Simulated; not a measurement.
# CH6SiTe: rigid torsion scan, by script

A script is to give a rigid torsion scan; the system is CH6SiTe. SMILES: [SiH3]C[TeH].

Computed with an electronic-structure code, driven from Python. Level of theory: Hartree-Fock/def2-SVP.

## Step 1: Starting point

Bond lengths: Si1–C2 1.804 Å, C2–Te3 2.140 Å, Si1–H4 1.429 Å, Si1–H5 1.485 Å, Si1–H6 1.519 Å, C2–H7 1.140 Å, C2–H8 1.095 Å, Te3–H9 1.766 Å. Angles: Si1–C2–Te3 109.6°, Si1–C2–H7 109.3°, Si1–C2–H8 109.8°, Te3–C2–H7 110.1°, Te3–C2–H8 111.0°, H7–C2–H8 107.0°, C2–Si1–H4 110.8°, C2–Si1–H5 112.7°, C2–Si1–H6 111.4°, H4–Si1–H5 107.2°, H4–Si1–H6 106.6°, H5–Si1–H6 107.7°, C2–Te3–H9 90.6°.

The script holds or builds the structure itself.

## Step 2: Script

ch6site.py reads:

```python
"""Energy of CH6SiTe as one group turns about a bond."""

import logging
import sys

import dft as az
from ase import Atoms

logging.basicConfig(stream=sys.stdout, format="%(levelname)s %(message)s")
log = logging.getLogger("calc")
log.setLevel(logging.INFO)

BASIS = "def2-SVP"
XC = "HF"
FMAX = 0.02

atoms = Atoms(["Si", "C", "Te", "H", "H", "H", "H", "H", "H"], positions=[
    (-0.5272, 0.7554, -0.8748),
    (0.466, -0.4122, 0.0756),
    (-0.3532, -0.6163, 2.0425),
    (-1.8834, 0.3138, -0.9648),
    (-0.0294, 0.9345, -2.2627),
    (-0.559, 2.1232, -0.2145),
    (1.539, -0.0322, 0.1357),
    (0.496, -1.3779, -0.439),
    (0.9396, -1.7346, 2.4848),
])

# start the scan from a relaxed geometry
first = (
    az.Crystal.molecule_from_ase(atoms).calculation()
    .basis(gaussian=BASIS)
    .functional(XC)
    .relax(force_tolerance=FMAX, max_steps=80)
)
atoms.positions = first.run(threads=1).report["positions_ang"]

start = atoms.get_dihedral(2, 1, 0, 3)
energies = {}
for turn in range(0, 121, 20):
    turned = atoms.copy()
    turned.set_dihedral(2, 1, 0, 3, start + turn, indices=[0, 3, 4, 5])
    base = (
        az.Crystal.molecule_from_ase(turned).calculation()
        .basis(gaussian=BASIS)
        .functional(XC)
    )
    energies[round((start + turn) % 360)] = base.run(threads=1).report["free_energy_ev"]
floor = min(energies.values())
log.info("dihedral Te2-C1-Si0-H3 (deg)   E - E(min) (kcal/mol)")
for angle, e in sorted(energies.items()):
    log.info(f"{angle:8d} {23.060548 * (e - floor):14.3f}  " + "#" * int(30 * (e - floor) / max(max(energies.values()) - floor, 1e-9)))
```

## Step 3: The calls as engine input

The package turns the script's settings into the engine's input (first run):

```yaml
crystal:
  periodic: [false, false, false]
  atoms:
    - { symbol: Si, position_ang: [-0.5272, 0.7554, -0.8748] }
    - { symbol: C, position_ang: [0.466, -0.4122, 0.0756] }
    - { symbol: Te, position_ang: [-0.3532, -0.6163, 2.0425] }
    - { symbol: H, position_ang: [-1.8834, 0.3138, -0.9648] }
    - { symbol: H, position_ang: [-0.0294, 0.9345, -2.2627] }
    - { symbol: H, position_ang: [-0.559, 2.1232, -0.2145] }
    - { symbol: H, position_ang: [1.539, -0.0322, 0.1357] }
    - { symbol: H, position_ang: [0.496, -1.3779, -0.439] }
    - { symbol: H, position_ang: [0.9396, -1.7346, 2.4848] }
basis:
  gaussian:
    orbitals: def2-SVP
hamiltonian:
  xc: hf
relax:
  f_tol: 0.02
  max_steps: 80
```

## Step 4: Running it

Command:

```bash
> python ch6site.py
```

Log:

```text
INFO dihedral Te2-C1-Si0-H3 (deg)   E - E(min) (kcal/mol)
INFO        1          1.392  ##############################
INFO       21          1.053  ######################
INFO       41          0.374  ########
INFO       61          0.044
INFO      301          0.000
INFO      321          0.348  #######
INFO      341          1.041  ######################
```

It took 24 s on 1 thread of Arm Neoverse V1, shared host; peak memory 0.25 GiB.

## Step 5: How the relaxation of run 0 went

The steps of the relaxation:

```csv
step,energy from step 1 (eV),largest force component (eV/Å)
1,0.0000,2.4835
2,-0.1167,2.4759
3,-0.3244,0.4846
4,-0.3401,0.1484
5,-0.3420,0.0378
6,-0.3420,0.0185
```

Step 1 is the start.


Before: Bond lengths: Si1–C2 1.804 Å, C2–Te3 2.140 Å, Si1–H4 1.429 Å, Si1–H5 1.485 Å, Si1–H6 1.519 Å, C2–H7 1.140 Å, C2–H8 1.095 Å, Te3–H9 1.766 Å. Angles: Si1–C2–Te3 109.6°, Si1–C2–H7 109.3°, Si1–C2–H8 109.8°, Te3–C2–H7 110.1°, Te3–C2–H8 111.0°, H7–C2–H8 107.0°, C2–Si1–H4 110.8°, C2–Si1–H5 112.7°, C2–Si1–H6 111.4°, H4–Si1–H5 107.2°, H4–Si1–H6 106.6°, H5–Si1–H6 107.7°, C2–Te3–H9 90.6°.

After: Bond lengths: Si1–C2 1.892 Å, C2–Te3 2.172 Å, Si1–H4 1.482 Å, Si1–H5 1.483 Å, Si1–H6 1.482 Å, C2–H7 1.089 Å, C2–H8 1.089 Å, Te3–H9 1.649 Å. Angles: Si1–C2–Te3 114.2°, Si1–C2–H7 109.4°, Si1–C2–H8 109.5°, Te3–C2–H7 107.5°, Te3–C2–H8 107.5°, H7–C2–H8 108.5°, C2–Si1–H4 110.3°, C2–Si1–H5 109.0°, C2–Si1–H6 110.3°, H4–Si1–H5 109.2°, H4–Si1–H6 108.8°, H5–Si1–H6 109.2°, C2–Te3–H9 94.1°.

Run 0 is this relaxation; the runs after it count from 1.

## Step 6: The runs side by side

One row for each of the 7 runs:

```tsv
run	turn (°)	energy from run 1 (eV)	SCF cycles	CPU time (s)
1	0	0.0000	12	1.2
2	20	0.0151	12	1.2
3	40	0.0452	12	1.2
4	60	0.0604	12	1.2
5	80	0.0457	12	1.2
6	100	0.0162	12	1.2
7	120	0.0019	12	1.2
```

## Step 7: Results

```
              quantity     value
         runs compared         7
       range of energy  0.060 eV
lowest point, turn (°)         0
```

In words: The lowest point lies at a turn of 0°, the highest 0.060 eV (5.8 kJ/mol) above it at 60°. The grid can miss the true lowest and highest points, and the rest of the molecule is held rigid. Run 0: After 5 moves the largest shift is 0.160 Å, of atom 3 (Te). The scan is rigid and the energies are electronic, in a modest basis. With rigid groups the curve can differ much from the relaxed path, the start wasn't checked as a minimum of this torsion, and equivalent turns needn't return to the same energy. def2 sets replace the cores of elements past krypton by effective core potentials.
